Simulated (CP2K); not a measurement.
# PM3 run of C2H4AlCl (SMILES [Cl][Al]1[CH2][CH2]1)

Aim: the vertical singlet–triplet gap of C2H4AlCl at PM3, from 2 runs. 

The calculation is run with CP2K 2026.2.

1 further run of the same task is left out (it didn't finish).

## (1) Starting point

The species is C2H4AlCl (8 atoms), meant as a singlet with charge 0. As SMILES, `[Cl][Al]1[CH2][CH2]1`. Geometry: a GFN2-xTB relaxation, a rough one for these elements and not checked as a minimum.

Bond lengths: Cl1–Al2 2.018 Å, Al2–C3 1.941 Å, Al2–C4 1.940 Å, C3–H5 1.088 Å, C3–H6 1.088 Å, C4–H7 1.088 Å, C4–H8 1.089 Å. Angles: Cl1–Al2–C3 154.7°, Cl1–Al2–C4 154.8°, C3–Al2–C4 50.5°, Al2–C3–H5 124.9°, Al2–C3–H6 125.6°, Al2–C4–H7 125.6°, Al2–C4–H8 124.9°, H5–C3–H6 107.3°, H7–C4–H8 107.3°. A long bond or contact: C3–C4 1.656 Å.

## (2) Energy and forces at PM3

Contents of qs.inp:

```
&FORCE_EVAL
   METHOD Quickstep
   &DFT
      CHARGE 0
      MULTIPLICITY 1
      ! Quickstep
      &QS
         METHOD PM3
         EPS_DEFAULT 1.0E-10
         &SE
            &COULOMB
               CUTOFF [angstrom] 50
               RC_RANGE [angstrom] 0
            &END COULOMB
            &EXCHANGE
               CUTOFF [angstrom] 50
               RC_RANGE [angstrom] 0
            &END EXCHANGE
         &END SE
      &END QS
      &POISSON
         PERIODIC NONE
         POISSON_SOLVER ANALYTIC
      &END POISSON
      ! self-consistent field
      &SCF
         SCF_GUESS ATOMIC
         EPS_SCF 1.0E-07
         MAX_SCF 30
         &OT ON
            MINIMIZER DIIS
            PRECONDITIONER FULL_SINGLE_INVERSE
         &END OT
         &OUTER_SCF
            EPS_SCF 1.0E-07
            MAX_SCF 5
         &END OUTER_SCF
      &END SCF
      ! extra output
      &PRINT
         &MOMENTS
            PERIODIC F
            REFERENCE COM
            MAX_MOMENT 1
         &END MOMENTS
         &MO_CUBES
            NLUMO 5
            NHOMO -1
            WRITE_CUBE F
         &END MO_CUBES
         &HIRSHFELD OFF
         &END HIRSHFELD
      &END PRINT
   &END DFT
   &SUBSYS
      &CELL
         ABC [angstrom] 10.4 10.7 12.5
         PERIODIC NONE
      &END CELL
      &COORD
         UNIT bohr
         Cl     0.1053333    -2.0338177     5.9635410
         Al     0.0407614    -0.8046076     2.3538429
         C      0.4548382     1.6826499    -0.3087624
         C     -0.4828439    -1.1484433    -1.2590111
         H      2.2531016     2.2063497    -1.1589690
         H     -0.9050843     3.1425579    -0.8051556
         H      0.8466351    -1.9816802    -2.5883957
         H     -2.3127413    -1.0630087    -2.1970901
      &END COORD
      &TOPOLOGY
         &CENTER_COORDINATES
         &END CENTER_COORDINATES
      &END TOPOLOGY
   &END SUBSYS
   &PRINT
      &FORCES ON
      &END FORCES
   &END PRINT
&END FORCE_EVAL
&GLOBAL
   PROJECT qs
   RUN_TYPE ENERGY_FORCE
   PRINT_LEVEL MEDIUM
&END GLOBAL
```

Started as:

```
OMP_NUM_THREADS=1 cp2k.psmp -i qs.inp -o qs.out
```

Output, shortened:

```text
CP2K| version string:                                       CP2K version 2026.2
[...]
 GLOBAL| Method name                                                        CP2K
[...]
 GLOBAL| Run type                                                   ENERGY_FORCE
[...]
                             - Atoms:                                          8
[...]
                             - Spherical basis functions:                     20
[...]
 Number of electrons:                                                         22
[...]
     1 OT DIIS     0.80E-01    0.0     0.45672149       -19.4480600093 -1.94E+01
[...]
    12 OT DIIS     0.80E-01    0.0     0.00000010       -24.4415582154 -6.04E-13
  *** SCF run converged in    12 steps ***
  Core-core repulsion energy [eV]:                            990.21586944422052
  Core Hamiltonian energy [eV]:                              -995.41971207560061
  Two-electron integral energy [eV]:                        -1319.76956003813370
  Electronic energy [eV]:                                   -1655.30449209466747
  Total energy [eV]:                                         -665.08862265044695
  Atomic reference energy [eV]:                               665.37537454814787
  Heat of formation [kcal/mol]:                                 6.61265637673981
[...]
 SE_DIPOLE| Moment [Debye]          0.03284577      -0.61803742       1.81177615
 SE_DIPOLE| Derivative [a.u.]       0.00000000       0.00000000       0.00000000
 *** WARNING in qs_scf_post_se.F:140 :: Printing of MO cube files not ***
 *** implemented for Semi-Empirical method.                           ***
 ENERGY| Total FORCE_EVAL ( QS ) energy [hartree]            -24.441558215357510
 FORCES| Atomic forces [hartree/bohr]
 FORCES|   Atom     x               y               z               |f|
 FORCES|      1 -2.85132196E-04  5.30327376E-03 -1.56164083E-02   1.64947938E-02
 FORCES|      2 -1.45260916E-04  3.15383377E-03 -9.19181948E-03   9.71891524E-03
 FORCES|      3 -2.68671073E-02 -7.88810287E-02 -3.79228085E-02   9.15543421E-02
 FORCES|      4  2.62650919E-02  8.59547552E-02  1.70561558E-02   9.14821701E-02
 FORCES|      5  3.26239995E-03 -3.07373775E-03  1.14728554E-02   1.23173670E-02
 FORCES|      6 -2.21273205E-03 -1.65000449E-03  1.22132752E-02   1.25212934E-02
 FORCES|      7  2.49284139E-03 -6.19455451E-03  1.07017135E-02   1.26140174E-02
 FORCES|      8 -2.51010070E-03 -4.61253733E-03  1.12870363E-02   1.24488271E-02
 FORCES| Sum     2.56739074E-16 -8.32667268E-17  5.96744876E-16
 FORCES| Total atomic force                                       6.54944843E-16
[...]
```

It took 1.1 s on 1 thread of Arm Neoverse N1, shared host; peak memory 0.14 GiB.

## (3) The triplet at the same level

Contents of gas.inp:

```
&GLOBAL
    PROJECT_NAME gas
    RUN_TYPE ENERGY_FORCE
    PRINT_LEVEL MEDIUM
&END GLOBAL

&FORCE_EVAL
    METHOD Quickstep
    &DFT
        MULTIPLICITY 3
        UKS T
        # Quickstep
        &QS
            METHOD PM3
            EPS_DEFAULT 1.0E-10
            &SE
                &COULOMB
                    CUTOFF [angstrom] 50
                    RC_RANGE [angstrom] 0
                &END COULOMB
                &EXCHANGE
                    CUTOFF [angstrom] 50
                    RC_RANGE [angstrom] 0
                &END EXCHANGE
            &END SE
        &END QS
        &POISSON
            PERIODIC NONE
            POISSON_SOLVER ANALYTIC
        &END POISSON
        # SCF settings
        &SCF
            SCF_GUESS ATOMIC
            EPS_SCF 1.0E-07
            MAX_SCF 30
            &OT
                MINIMIZER CG
                PRECONDITIONER FULL_ALL
            &END OT
            &OUTER_SCF
                EPS_SCF 1.0E-07
                MAX_SCF 8
            &END OUTER_SCF
        &END SCF
        &PRINT
            &MOMENTS
                PERIODIC F
                REFERENCE COM
                MAX_MOMENT 1
            &END MOMENTS
            &MO_CUBES
                NLUMO 1
                NHOMO -1
                WRITE_CUBE F
            &END MO_CUBES
            &HIRSHFELD OFF
            &END HIRSHFELD
        &END PRINT
    &END DFT
    &SUBSYS
        &CELL
            ABC 10.4 10.7 12.5
            PERIODIC NONE
        &END CELL
        &COORD
            UNIT bohr
            Cl     0.1053333    -2.0338177     5.9635410
            Al     0.0407614    -0.8046076     2.3538429
            C      0.4548382     1.6826499    -0.3087624
            C     -0.4828439    -1.1484433    -1.2590111
            H      2.2531016     2.2063497    -1.1589690
            H     -0.9050843     3.1425579    -0.8051556
            H      0.8466351    -1.9816802    -2.5883957
            H     -2.3127413    -1.0630087    -2.1970901
        &END COORD
        &TOPOLOGY
            &CENTER_COORDINATES
            &END CENTER_COORDINATES
        &END TOPOLOGY
    &END SUBSYS
    # extra output
    &PRINT
        &FORCES ON
        &END FORCES
    &END PRINT
&END FORCE_EVAL
```

Started as:

```
OMP_NUM_THREADS=1 cp2k.psmp gas.inp > gas.out
```

Output, shortened:

```text
CP2K| version string:                                       CP2K version 2026.2
[...]
 GLOBAL| Method name                                                        CP2K
[...]
 GLOBAL| Run type                                                   ENERGY_FORCE
[...]
                             - Atoms:                                          8
[...]
                             - Spherical basis functions:                     20
[...]
 Number of electrons:                                                         12
[...]
     1 OT CG       0.15E+00    0.0     0.19220259       -19.6438931436 -1.96E+01
[...]
    13 OT CG       0.98E+00    0.0     0.00000005       -24.4091866153 -3.12E-12
  *** SCF run converged in    13 steps ***
  Core-core repulsion energy [eV]:                            990.21586944422052
  Core Hamiltonian energy [eV]:                              -990.73062816962943
  Two-electron integral energy [eV]:                        -1327.38597577715041
  Electronic energy [eV]:                                   -1654.42361605820452
  Total energy [eV]:                                         -664.20774661398400
  Atomic reference energy [eV]:                               665.37537454814787
  Heat of formation [kcal/mol]:                                26.92614195899965
[...]
 *** WARNING in qs_scf_post_se.F:140 :: Printing of MO cube files not ***
 *** implemented for Semi-Empirical method.                           ***
 ENERGY| Total FORCE_EVAL ( QS ) energy [hartree]            -24.409186615254114
 FORCES| Atomic forces [hartree/bohr]
 FORCES|   Atom     x               y               z               |f|
 FORCES|      1 -3.18928630E-04  4.14362185E-03 -1.31060565E-02   1.37491830E-02
 FORCES|      2  2.94104962E-03 -1.26705147E-03  2.87278088E-02   2.89057467E-02
 FORCES|      3 -3.24922313E-02 -9.14672593E-02 -5.70189127E-02   1.12575135E-01
 FORCES|      4  3.08704864E-02  1.18115854E-01 -2.18217676E-02   1.24018271E-01
 FORCES|      5  5.74470672E-03 -5.88146675E-03  1.39514979E-02   1.61937519E-02
 FORCES|      6 -5.35848737E-03 -2.84132883E-03  1.53820222E-02   1.65346044E-02
 FORCES|      7  5.59808254E-03 -1.22993249E-02  1.61939637E-02   2.10916187E-02
 FORCES|      8 -6.98467806E-03 -8.50304509E-03  1.76914443E-02   2.08344595E-02
 FORCES| Sum     2.63677968E-16 -4.44089210E-16  1.38777878E-16
 FORCES| Total atomic force                                       5.34790236E-16
[...]
```

It took 2.2 s on 1 thread of Arm Neoverse N1, shared host; peak memory 0.14 GiB.

## (4) Outcome

At PM3:

| quantity | value |
| --- | --- |
| singlet: total energy | -24.44156 Eh |
| singlet: dipole moment | 1.91 D |
| singlet: heat of formation at this unrelaxed shape | 6.6 kcal/mol |
| singlet: largest force on an atom | 4.708 eV/Å |
| triplet: total energy | -24.40919 Eh |
| triplet: dipole moment | 3.35 D |
| triplet: heat of formation at this unrelaxed shape | 26.9 kcal/mol |
| triplet: largest force on an atom | 6.377 eV/Å |
| vertical energy of the triplet above the singlet | 0.881 eV |

At this shape the triplet lies 0.88 eV (85.0 kJ/mol) above the singlet. The largest force (singlet) is 4.71 eV/Å: the shape isn't a stationary point for this species at this level.
